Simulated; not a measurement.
# SiP5: from a guess to a relaxed structure

Where does this trial cell of SiP5 go when cell and atoms are let free?

Computed with an electronic-structure code (DFT PBE, scalar-relativistic, plane waves, PAW, unless a step's input says otherwise).

### 1 The starting structure

The structure is hexagonal, space group P6/mmm (No. 191). The conventional cell has a = 4.645 Å, b = 4.645 Å, c = 7.133 Å, α = 90.00°, β = 90.00°, γ = 120.00°. Si (site symmetry 6/mmm) has 2 P at 1.52 Å in its first shell of neighbours. P (site symmetry mmm) is surrounded by 4 P at 2.32 Å. Around P (site symmetry 6mm) lie 1 Si at 1.52 Å.

Coordinates:

```cif
data_structure
_symmetry_space_group_name_H-M 'P6/mmm'
_symmetry_Int_Tables_number 191
_cell_length_a 4.6451
_cell_length_b 4.6451
_cell_length_c 7.1330
_cell_angle_alpha 90.000
_cell_angle_beta 90.000
_cell_angle_gamma 120.000
_cell_volume 133.29
loop_
_atom_site_label
_atom_site_type_symbol
_atom_site_symmetry_multiplicity
_atom_site_Wyckoff_symbol
_atom_site_fract_x
_atom_site_fract_y
_atom_site_fract_z
_atom_site_occupancy
Si1 Si 1 a 0.00000 0.00000 0.00000 1
P1 P 3 g 0.50000 0.00000 0.50000 1
P2 P 2 e 0.00000 0.00000 0.78642 1
```

The cell is invented: random cell by space group and Wyckoff sites (P6/mmm, No. 191). Its size is a rough estimate.

### 2 Probe: one point on a coarse mesh

File input.yaml:

```yaml
crystal:
  lattice:
    - [4.64511613, 0.0, 0.0]
    - [-2.32255807, 4.02278857, 0.0]
    - [0.0, 0.0, 7.132973]
  atoms:
    - { symbol: Si, position: [0.0, 0.0, 0.0] }
    - { symbol: P, position: [0.5, 0.0, 0.5] }
    - { symbol: P, position: [0.0, 0.5, 0.5] }
    - { symbol: P, position: [0.5, 0.5, 0.5] }
    - { symbol: P, position: [0.0, 0.0, 0.78641591] }
    - { symbol: P, position: [0.0, 0.0, 0.21358409] }
basis:
  ecutwfc: 420
kpoints:
  mp_grid: { grid: [6, 6, 4] }
hamiltonian:
  xc: pbe
scf:
  occupations: { method: gaussian, width: 0.1 }
  lower_state_search: "off"
output:
  forces: true
  stress: true
  eigenvalues: true
```

On the command line:

```console
$ dft run input.yaml --threads 1 --pin off --max-ram 2560MiB --backend cpu --events-out ev --progress --plain --runs-dir out
```

The log of the run, shortened:

```text
Warning: RAYON_NUM_THREADS=1 ignored (pool sized by the plan → 1); use --threads N
[...]
Pseudopotentials: kind: paw
Pseudopotential: Si, paw, valence charge 4, recommended cutoff 420 eV (normal), Si.paw
Pseudopotential: P, paw, valence charge 5, recommended cutoff 420 eV (normal), P.paw
Functional definition: PBE
[...]
Crystal: 6 atoms, lattice volume = 133.289 Å³
Basis set: ecut = 420 eV, 2621 PW (Γ), exchange–correlation on 64×64×96 points (8 copies of the dense FFT grid, shifted against one another)
Bands: 21, of which v1, the nominal top of the filled ones, is band 15 counted from 1 (14 counted from 0)
Symmetry: 24 space group operations
Space group: P6/mmm (ITA 191), of the structure as read, at distance tolerance 5.1e-5 Å
k-points: 21 of 144
[...]
SCF iter   1: F=—  HF=-4394.184010 eV  |F-HF|=—  |Δ(HF+E_count)|=         —  Δρ=1.72e-2  dr2=1.73e0  ethr=1.77e-3  ⟨swp⟩=9.5  Hψ=3268  notcnv=0
[...]
SCF iter   9: F=-4393.939450 eV  HF=-4393.939450 eV  |F-HF|=5.35e-9  |Δ(HF+E_count)|=   3.01e-9  Δρ=2.02e-6  dr2=8.75e-9  ethr=3.45e-10  ⟨swp⟩=14.1  Hψ=2719  notcnv=0
[...]
SCF converged after 9 iterations
Free energy (F): -4393.939450 eV
[...]
E sigma→0 (E₀):  -4393.921481 eV
Entropy (-TS):   -0.035937 eV (-5.989 meV/atom)
Fermi energy:    4.719467 eV
[...]
--- Forces (eV/Å), atoms counted from 1 ---
  atom   1  Si    -0.00000000     0.00000000     0.00000000
  atom   2  P      0.00000000    -0.00000000     0.00000000
  atom   3  P      0.00000000     0.00000000     0.00000000
  atom   4  P     -0.00000000     0.00000000     0.00000000
  atom   5  P      0.00000000    -0.00000000   -37.27198358
  atom   6  P      0.00000000    -0.00000000    37.27198358
[...]
--- Stress (GPa, compression-positive) ---
       -0.087807      -0.000000       0.000000
       -0.000000      -0.087807       0.000000
        0.000000       0.000000     138.962801
  P = ⅓ Tr σ = 46.2624 GPa (462.624 kbar)
--- Band table (eV; the first three rows and the last of 21) ---
  k-point 0: bands = ["-10.2929", "-7.7991", "-5.7023", "-3.3563", "-2.3689", "-2.3689", "-0.1665", "-0.1665", "-0.1021", "0.9852", "2.4662", "2.4662", "3.8588", "3.8588", "5.0613", "5.7457", "5.7457", "7.3087", "8.6266", "9.2795", "11.1593"]
[...]
```

It took 15 s on 1 thread of Intel Xeon at 2.50GHz (Skylake/Cascade Lake), shared host; peak memory 0.39 GiB.

The probe gives pressure 46.3 GPa, largest force 37.27 eV/Å, gap on this mesh none (metal). A guess like this is first relaxed loosely on the coarse mesh.

### 3 A loose first relaxation

input.yaml, as its differences from that of step 2:

```diff
@@ -25 +25,6 @@
   eigenvalues: true
+relax:
+  adjacent_minimum: "off"
+  f_tol: 0.04
+  max_steps: 70
+  cell: { stress_tol: 0.4 }
```

On the command line:

```console
$ dft run input.yaml --threads 1 --pin off --max-ram 2560MiB --backend cpu --events-out ev --progress --plain --runs-dir out
```

The log of the run:

```text
Warning: RAYON_NUM_THREADS=1 ignored (pool sized by the plan → 1); use --threads N
Engine: dft, x86_64-unknown-linux-gnu
[... 4 set-up lines as earlier in the session ...]
  parameter kappa = 0.804
  parameter beta = 0.06672455060314922
  exchange = pbe_x(kappa = kappa, mu = beta*pi^2/3)
  correlation = pbe_c(beta = beta)
Crystal: 6 atoms, lattice volume = 133.289 Å³
Basis set: ecut = 420 eV, 2621 PW (Γ), exchange–correlation on 64×64×96 points (8 copies of the dense FFT grid, shifted against one another)
Bands: 21, of which v1, the nominal top of the filled ones, is band 15 counted from 1 (14 counted from 0)
[... 2 set-up lines as earlier in the session ...]
k-points: 21 of 144
Non-local potential: Si, projectors of the file, l = 0: 2, l = 1: 2, l = 2: 2
Non-local potential: P, projectors of the file, l = 0: 2, l = 1: 2, l = 2: 2
PAW form: soft (Blöchl's): semilocal exchange-correlation on the pseudo side does not see the compensation charge
PAW one-centre angular grid: Si, 110 points (default); XC on 64 Gauss nodes
PAW one-centre angular grid: P, 110 points (default); XC on 64 Gauss nodes
Initial density: superposition of atomic densities (neutral atoms: chi_scale 0, normalization atom), corrected by the library's trained network
Initial wavefunctions: pseudopotential atomic-orbital guess
Functional: x = pbe(κ = 0.804, μ = 0.2195149727645171), c = pbe(β = 0.06672455060314922)
SCF iter   1: F=—  HF=-4394.184013 eV  |F-HF|=—  |Δ(HF+E_count)|=         —  Δρ=1.72e-2  dr2=1.73e0  ethr=1.77e-3  ⟨swp⟩=9.5  Hψ=3277  notcnv=0
preconditioner: auto → LDOS  [metal: Δε(μ)=0.096 eV  Ē_g=8.606 eV  σ=0.100 eV  W_gap=0.43  n_scr=22 (ndim 8)  ℏωp=17.3 eV  f_vac=0.057  D(μ)=3.39/eV (n_scr^D=22)  β→1.0]
SCF iter   2: F=—  HF=-4393.995523 eV  |F-HF|=—  |Δ(HF+E_count)|=   1.88e-1  Δρ=1.03e-2  dr2=2.55e-1  ethr=1.77e-3  ⟨swp⟩=3.5  Hψ=1000  notcnv=0  defer=30
SCF iter   3: F=—  HF=-4393.948023 eV  |F-HF|=—  |Δ(HF+E_count)|=   4.75e-2  Δρ=3.94e-3  dr2=6.60e-2  ethr=8.78e-4  ⟨swp⟩=2.6  Hψ=731  notcnv=0  defer=30
SCF iter   4: F=—  HF=-4393.940490 eV  |F-HF|=—  |Δ(HF+E_count)|=   7.53e-3  Δρ=1.15e-3  dr2=6.60e-3  ethr=2.28e-4  ⟨swp⟩=1.9  Hψ=613  notcnv=0  defer=27
SCF iter   5: F=—  HF=-4393.939467 eV  |F-HF|=—  |Δ(HF+E_count)|=   1.02e-3  Δρ=3.23e-4  dr2=1.98e-4  ethr=2.28e-5  ⟨swp⟩=2.0  Hψ=579  notcnv=0  defer=27
SCF iter   6: F=—  HF=-4393.939484 eV  |F-HF|=—  |Δ(HF+E_count)|=   1.67e-5  Δρ=1.06e-4  dr2=1.78e-5  ethr=6.83e-7  ⟨swp⟩=2.4  Hψ=770  notcnv=0  defer=27
SCF iter   7: F=—  HF=-4393.939450 eV  |F-HF|=—  |Δ(HF+E_count)|=   3.38e-5  Δρ=3.41e-5  dr2=1.35e-6  ethr=6.12e-8  ⟨swp⟩=2.7  Hψ=801  notcnv=0  defer=27
SCF iter   8: F=—  HF=-4393.939450 eV  |F-HF|=—  |Δ(HF+E_count)|=   6.16e-8  Δρ=9.85e-6  dr2=1.28e-7  ethr=4.67e-9  ⟨swp⟩=2.4  Hψ=706  notcnv=0  defer=27
SCF iter   9: F=-4393.939450 eV  HF=-4393.939450 eV  |F-HF|=5.36e-9  |Δ(HF+E_count)|=   5.23e-9  Δρ=2.06e-6  dr2=8.88e-9  ethr=3.45e-10  ⟨swp⟩=14.5  Hψ=2762  notcnv=0
SCF 1 converged in 9 iterations: F = -4393.939450 eV  dr2 = 8.88e-9
relax step   1: F+E_penalty+E_count = -4393.93944975 eV  Δ(F+E_penalty+E_count) = +0.000e0 eV  max|allowed force component| = 3.727e1 eV/Å  Δτ_max = 0.0000 Å  P = +46.262 GPa  Ω = 133.289 Å³  (9 SCF iters, dr2 threshold 1.00e-7 eV, accepted)
Crystal: 6 atoms, lattice volume = 136.493 Å³
Basis set: ecut = 420 eV, 2671 PW (Γ), exchange–correlation on 64×64×96 points (8 copies of the dense FFT grid, shifted against one another)
Initial density: handed on by an earlier stage of this run
Initial wavefunctions: those handed on with the density
SCF iter   1: F=—  HF=-4405.586245 eV  |F-HF|=—  |Δ(HF+E_count)|=         —  Δρ=2.88e-2  dr2=4.28e0  ethr=3.10e-3  ⟨swp⟩=8.6  Hψ=2769  notcnv=0
preconditioner: auto → LDOS  [insulator: Δε(μ)=0.131 eV  Ē_g=8.271 eV  σ=0.100 eV  W_gap=0.64  n_scr=22 (ndim 8)  ℏωp=17.1 eV  f_vac=0.082  D(μ)=1.78/eV (n_scr^D=2)  ε∞_Penn≈5.3  β→1.0]
SCF iter   2: F=—  HF=-4405.815224 eV  |F-HF|=—  |Δ(HF+E_count)|=   2.29e-1  Δρ=2.88e-2  dr2=6.07e0  ethr=3.10e-3  ⟨swp⟩=5.3  Hψ=1428  notcnv=0  defer=22
SCF iter   3: F=—  HF=-4404.858420 eV  |F-HF|=—  |Δ(HF+E_count)|=   9.57e-1  Δρ=3.14e-3  dr2=3.92e-2  ethr=3.10e-3  ⟨swp⟩=3.5  Hψ=984  notcnv=0  defer=33
SCF iter   4: F=—  HF=-4404.853255 eV  |F-HF|=—  |Δ(HF+E_count)|=   5.16e-3  Δρ=6.73e-4  dr2=3.15e-3  ethr=1.35e-4  ⟨swp⟩=2.4  Hψ=717  notcnv=0  defer=33
SCF iter   5: F=—  HF=-4404.853056 eV  |F-HF|=—  |Δ(HF+E_count)|=   2.00e-4  Δρ=1.83e-4  dr2=6.91e-5  ethr=1.09e-5  ⟨swp⟩=2.4  Hψ=644  notcnv=0  defer=33
SCF iter   6: F=—  HF=-4404.852973 eV  |F-HF|=—  |Δ(HF+E_count)|=   8.27e-5  Δρ=4.29e-5  dr2=4.01e-6  ethr=2.38e-7  ⟨swp⟩=2.1  Hψ=722  notcnv=0  defer=33
SCF iter   7: F=-4404.852976 eV  HF=-4404.852976 eV  |F-HF|=1.52e-8  |Δ(HF+E_count)|=   2.99e-6  Δρ=7.79e-6  dr2=6.28e-8  ethr=2.07e-9  ⟨swp⟩=14.2  Hψ=2844  notcnv=0
SCF 2 converged in 7 iterations: F = -4404.852976 eV  dr2 = 6.28e-8
relax step   2: F+E_penalty+E_count = -4404.85297598 eV  Δ(F+E_penalty+E_count) = -1.091e1 eV  max|allowed force component| = 1.228e1 eV/Å  Δτ_max = 0.1935 Å  P = +19.071 GPa  Ω = 136.493 Å³  energy of the carried Pulay correction = -4.498e-4 eV  (7 SCF iters, dr2 threshold 6.00e-7 eV, accepted)
Crystal: 6 atoms, lattice volume = 143.741 Å³
Basis set: ecut = 420 eV, 2779 PW (Γ), exchange–correlation on 64×64×96 points (8 copies of the dense FFT grid, shifted against one another)
iter 1 solved again at ethr=2.24e-3 eV; its pass at ethr=3.10e-3 eV (dr2=6.48e-1 eV) is discarded
SCF iter   1: F=—  HF=-4407.349920 eV  |F-HF|=—  |Δ(HF+E_count)|=         —  Δρ=1.20e-2  dr2=6.15e-1  ethr=2.24e-3  ⟨swp⟩=1.0  Hψ=3278  notcnv=0
preconditioner: auto → LDOS  [insulator: Δε(μ)=0.155 eV  Ē_g=8.027 eV  σ=0.100 eV  W_gap=0.73  n_scr=22 (ndim 8)  ℏωp=16.7 eV  f_vac=0.051  D(μ)=1.60/eV (n_scr^D=2)  ε∞_Penn≈5.3  β→1.0]
SCF iter   2: F=—  HF=-4407.315119 eV  |F-HF|=—  |Δ(HF+E_count)|=   3.48e-2  Δρ=8.83e-3  dr2=6.11e-1  ethr=2.12e-3  ⟨swp⟩=3.9  Hψ=1046  notcnv=0  defer=2
SCF iter   3: F=—  HF=-4407.213459 eV  |F-HF|=—  |Δ(HF+E_count)|=   1.02e-1  Δρ=1.18e-3  dr2=2.88e-3  ethr=2.11e-3  ⟨swp⟩=2.9  Hψ=800  notcnv=0  defer=29
SCF iter   4: F=—  HF=-4407.213027 eV  |F-HF|=—  |Δ(HF+E_count)|=   4.32e-4  Δρ=2.86e-4  dr2=3.83e-4  ethr=9.94e-6  ⟨swp⟩=3.0  Hψ=830  notcnv=0  defer=29
SCF iter   5: F=—  HF=-4407.212962 eV  |F-HF|=—  |Δ(HF+E_count)|=   6.53e-5  Δρ=8.33e-5  dr2=2.00e-5  ethr=1.32e-6  ⟨swp⟩=2.3  Hψ=635  notcnv=0  defer=29
SCF iter   6: F=-4407.212969 eV  HF=-4407.212968 eV  |F-HF|=3.20e-7  |Δ(HF+E_count)|=   6.80e-6  Δρ=1.73e-5  dr2=4.85e-7  ethr=2.07e-9  ⟨swp⟩=11.8  Hψ=3094  notcnv=0
SCF 3 converged in 6 iterations: F = -4407.212969 eV  dr2 = 4.85e-7
relax step   3: F+E_penalty+E_count = -4407.21296881 eV  Δ(F+E_penalty+E_count) = -2.360e0 eV  max|allowed force component| = 5.255e0 eV/Å  Δτ_max = 0.0457 Å  P = +8.641 GPa  Ω = 143.741 Å³  energy of the carried Pulay correction = -1.429e-3 eV  (6 SCF iters, dr2 threshold 6.00e-7 eV, accepted)
[... from here on, the SCF cycles and remarks between the steps are left out ...]
relax step   4: F+E_penalty+E_count = -4408.03047382 eV  Δ(F+E_penalty+E_count) = -8.175e-1 eV  max|allowed force component| = 1.700e0 eV/Å  Δτ_max = 0.0226 Å  P = +2.610 GPa  Ω = 150.887 Å³  energy of the carried Pulay correction = -2.346e-3 eV  (6 SCF iters, dr2 threshold 6.00e-7 eV, accepted)
relax step   5: F+E_penalty+E_count = -4408.18585681 eV  Δ(F+E_penalty+E_count) = -1.554e-1 eV  max|allowed force component| = 1.349e-1 eV/Å  Δτ_max = 0.0115 Å  P = -0.545 GPa  Ω = 155.818 Å³  energy of the carried Pulay correction = -2.952e-3 eV  (6 SCF iters, dr2 threshold 6.00e-7 eV, accepted)
relax step   6: F+E_penalty+E_count = -4408.18916325 eV  Δ(F+E_penalty+E_count) = -3.306e-3 eV  max|allowed force component| = 4.495e-2 eV/Å  Δτ_max = 0.0066 Å  P = -0.210 GPa  Ω = 154.990 Å³  energy of the carried Pulay correction = -2.852e-3 eV  (5 SCF iters, dr2 threshold 6.00e-7 eV, accepted)
relax step   7: F+E_penalty+E_count = -4408.19039192 eV  Δ(F+E_penalty+E_count) = -1.229e-3 eV  max|allowed force component| = 2.004e-2 eV/Å  Δτ_max = 0.0112 Å  P = +0.031 GPa  Ω = 154.496 Å³  energy of the carried Pulay correction = -2.792e-3 eV  (5 SCF iters, dr2 threshold 1.26e-7 eV, accepted)
relax step   8: F+E_penalty+E_count = -4408.21771876 eV  Δ(F+E_penalty+E_count) = -2.733e-2 eV  max|allowed force component| = 2.499e-2 eV/Å  Δτ_max = 0.0000 Å  P = +0.265 GPa  Ω = 154.496 Å³  stress off target by 6.71e-1 GPa  SCF on the basis re-selected at this cell (its energy is not comparable with the rows above)  (5 SCF iters)
relax step   9: F+E_penalty+E_count = -4408.22146041 eV  Δ(F+E_penalty+E_count) = -3.742e-3 eV  max|allowed force component| = 8.610e-2 eV/Å  Δτ_max = 0.0265 Å  P = +0.129 GPa  Ω = 155.756 Å³  energy of the carried Pulay correction = -1.410e-4 eV  (5 SCF iters, dr2 threshold 6.00e-7 eV, accepted)
relax step  10: F+E_penalty+E_count = -4408.22210340 eV  Δ(F+E_penalty+E_count) = -6.430e-4 eV  max|allowed force component| = 5.947e-3 eV/Å  Δτ_max = 0.0016 Å  P = +0.011 GPa  Ω = 155.948 Å³  energy of the carried Pulay correction = -1.654e-4 eV  (4 SCF iters, dr2 threshold 5.56e-7 eV, accepted)
iter 1 solved again at ethr=3.08e-7 eV; its pass at ethr=3.10e-3 eV (dr2=8.94e-5 eV) is discarded
SCF iter   1: F=—  HF=-4408.222318 eV  |F-HF|=—  |Δ(HF+E_count)|=         —  Δρ=1.80e-5  dr2=4.19e-7  ethr=3.08e-7  ⟨swp⟩=4.1  Hψ=4595  notcnv=0
preconditioner: auto → LDOS  [insulator: Δε(μ)=0.116 eV  Ē_g=7.671 eV  σ=0.100 eV  W_gap=0.54  n_scr=22 (ndim 8)  ℏωp=16.0 eV  f_vac=0.024  D(μ)=2.41/eV (n_scr^D=10)  ε∞_Penn≈5.4  β→1.0]
SCF iter   2: F=—  HF=-4408.222329 eV  |F-HF|=—  |Δ(HF+E_count)|=   1.13e-5  Δρ=6.29e-6  dr2=1.75e-7  ethr=1.45e-9  ⟨swp⟩=3.1  Hψ=890  notcnv=0
SCF iter   3: F=—  HF=-4408.222329 eV  |F-HF|=—  |Δ(HF+E_count)|=   2.31e-9  Δρ=2.80e-6  dr2=5.16e-8  ethr=6.05e-10  ⟨swp⟩=2.1  Hψ=637  notcnv=0
SCF iter   4: F=—  HF=-4408.222329 eV  |F-HF|=—  |Δ(HF+E_count)|=   4.69e-9  Δρ=1.38e-6  dr2=7.11e-9  ethr=1.78e-10  ⟨swp⟩=1.6  Hψ=490  notcnv=0
SCF iter   5: F=-4408.222329 eV  HF=-4408.222329 eV  |F-HF|=1.17e-10  |Δ(HF+E_count)|=  6.28e-10  Δρ=3.40e-7  dr2=3.32e-10  ethr=1.32e-11  ⟨swp⟩=8.5  Hψ=2187  notcnv=0
SCF 11 converged in 5 iterations: F = -4408.222329 eV  dr2 = 3.32e-10
relax step  11: F+E_penalty+E_count = -4408.22232895 eV  Δ(F+E_penalty+E_count) = -2.256e-4 eV  max|allowed force component| = 5.975e-3 eV/Å  Δτ_max = 0.0000 Å  P = +0.013 GPa  Ω = 155.948 Å³  stress off target by 1.72e-2 GPa  SCF on the basis re-selected at this cell (its energy is not comparable with the rows above)  (5 SCF iters)
basis re-selected at this cell: Δ(F+E_penalty+E_count) = -2.256e-4 eV, ΔP = +0.002 GPa vs the last step (what re-selecting the basis moved, of the pressure what is left beyond the Pulay correction that the steps carried, after the strain that the cell walked since its last selection, with what the two solves' SCF thresholds leave and, on support functions, any second-order correction that the steps lacked; it is no measure of the basis error at this ecutwfc). This SCF's stress stands 1.72e-2 GPa from its target on what of the cell is left free (relax.cell.stress_tol is 4.00e-1 GPa) and its largest allowed force component is 5.97e-3 eV/Å (relax.f_tol is 4.00e-2 eV/Å): within both
SCF converged after 5 iterations
Free energy (F): -4408.222329 eV
Harris-Foulkes:  -4408.222329 eV  (|F-HF|=1.17e-10)
Internal energy: -4408.210263 eV  (E = F + TS)
E sigma→0 (E₀):  -4408.216296 eV
Entropy (-TS):   -0.012066 eV (-2.011 meV/atom)
Fermi energy:    3.582664 eV
--- Per-component energies (eV) ---
  E_band       = -57.074840
  E_kinetic    = 382.108317
  E_local      = -856.330289  (includes V_loc(G=0)·N_el)
  E_nonlocal   = 195.356097
  E_hartree    = 301.483486
  E_xc         = -355.795462
  E_vxc        = -341.463906  (∫ρ·V_xc dr)
  E_paw        = -3358.931042  (= ΣΔE_a)
  E_vpaw       = -39.712426  (= ΣTr[D̂ρ^β])
  E_aug_tail   = 0.000023  (compensation charges beyond the density's cutoff)
  E_ewald      = -716.101393
  E_smearing   = -0.012066  (= −TS)
  E_closure    = 0.000000  (closes the sum)
  Σ components = -4408.222329   (vs F -4408.222329, Δ=0.00e0)
--- Forces (eV/Å), atoms counted from 1 ---
  atom   1  Si    -0.00000000     0.00000000     0.00000000
  atom   2  P      0.00000000     0.00000000     0.00000000
  atom   3  P      0.00000000     0.00000000     0.00000000
  atom   4  P      0.00000000     0.00000000     0.00000000
  atom   5  P      0.00000000    -0.00000000     0.00597495
  atom   6  P      0.00000000     0.00000000    -0.00597495
  max |Σ_I F_I| component: 1.05e-30 eV/Å
--- Stress (GPa, compression-positive) ---
        0.017242      -0.000000       0.000000
       -0.000000       0.017242       0.000000
        0.000000       0.000000       0.004718
  P = ⅓ Tr σ = 0.0131 GPa (0.131 kbar)
--- Band table (eV; the first three rows and the last of 21) ---
  k-point 0: bands = ["-11.5923", "-7.0790", "-6.3848", "-4.7273", "-3.4861", "-3.4861", "-1.5286", "-1.4788", "-1.2689", "-1.2689", "2.7456", "2.8881", "2.8881", "3.2048", "3.2048", "4.6936", "4.6936", "4.8366", "6.5123", "7.4315", "7.4315"]
  k-point 1: bands = ["-11.5911", "-7.2043", "-6.1749", "-4.7273", "-3.4861", "-3.4861", "-2.4222", "-1.2659", "-1.2659", "-0.3541", "2.0672", "2.5822", "2.5822", "3.6661", "3.6661", "4.6906", "4.6906", "5.5120", "6.6040", "6.9214", "6.9214"]
  k-point 2: bands = ["-11.5899", "-7.2945", "-5.9894", "-4.7273", "-3.4861", "-3.4861", "-2.8086", "-1.2628", "-1.2628", "0.7634", "0.9962", "2.4313", "2.4313", "4.0151", "4.0151", "4.6875", "4.6875", "6.4016", "6.4634", "6.4634", "6.4926"]
  k-point 20: bands = ["-9.4342", "-9.4342", "-7.0429", "-6.8716", "-4.7985", "-1.6789", "-0.1468", "-0.1468", "0.1339", "0.1339", "1.0666", "2.6287", "2.6287", "3.0960", "3.0960", "4.0262", "4.5594", "6.7766", "6.9227", "6.9227", "7.2532"]
--- Relaxed structure (9 steps of the walk, 9 accepted, 2 SCFs on fresh bases) ---
  F+E_penalty+E_count = -4408.22232895 eV   max|allowed force component| = 5.975e-3 eV/Å   (the final SCF, on the basis selected at the relaxed cell)
  cell:  # Å, volume = 155.9477 Å³
    - [4.602720797581269, 2.8604042487060892e-9, 0.0]
    - [-2.301360401267817, 3.986073135802149, 0.0]
    - [0.0, 0.0, 8.50000422045283]
  atoms:
    - { symbol: Si, position: [-2.0228015278644452e-34, -5.645734368176506e-35, -5.674615774674246e-19] }
    - { symbol: P, position: [0.49999999999999994, 0.0, 0.49999999999999983] }
    - { symbol: P, position: [-5.551115123125783e-17, 0.4999999999999999, 0.49999999999999983] }
    - { symbol: P, position: [0.4999999999999999, 0.49999999999999994, 0.49999999999999983] }
    - { symbol: P, position: [3.139404169029952e-34, 3.264219409514208e-34, 0.7545310483296187] }
    - { symbol: P, position: [1.4053496815257126e-34, 7.251973765768111e-36, 0.24546895167038113] }
```

Run time: 2.5 min. Hardware: 1 thread of Intel Xeon at 2.50GHz (Skylake/Cascade Lake), shared host; peak memory 0.42 GiB.

The steps of the relaxation:

```
step  E - E(step 1) (eV/cell)  largest force component (eV/Å)  pressure (GPa)  volume (Å³)
   1                   0.0000                         37.2720           46.26       133.29
   2                 -10.9135                         12.2771           19.07       136.49
   3                 -13.2735                          5.2549            8.64       143.74
   4                 -14.0910                          1.6999            2.61       150.89
   5                 -14.2464                          0.1349           -0.55       155.82
   6                 -14.2497                          0.0449           -0.21       154.99
   7                 -14.2509                          0.0200            0.03       154.50
   8                 -14.2783                          0.0250            0.26       154.50
   9                 -14.2820                          0.0861            0.13       155.76
  10                 -14.2827                          0.0059            0.01       155.95
  11                 -14.2829                          0.0060            0.01       155.95
```

Step 1 is the start. Steps 8, 11 each repeat the geometry before them on a plane-wave basis chosen anew, so the energy can jump there without any move.

|  | before | after | change |
| --- | --- | --- | --- |
| a (Å) | 4.645 | 4.603 | -0.9 % |
| b (Å) | 4.645 | 4.603 | -0.9 % |
| c (Å) | 7.133 | 8.500 | +19.2 % |
| volume (Å³/atom) | 22.21 | 25.99 | +17.0 % |
| shortest distance (Å) | 1.523 | 2.086 | +37.0 % |
| space group (0.01 Å) | P6/mmm | P6/mmm | same |

The end holds layers, chains or molecules that no bond joins, and this functional has no dispersion term, so the space between them comes out too large.

Forces and stress were held to the start's 24 operations: a distortion of lower symmetry was not tested.

(Continued in part 2 of 2.)
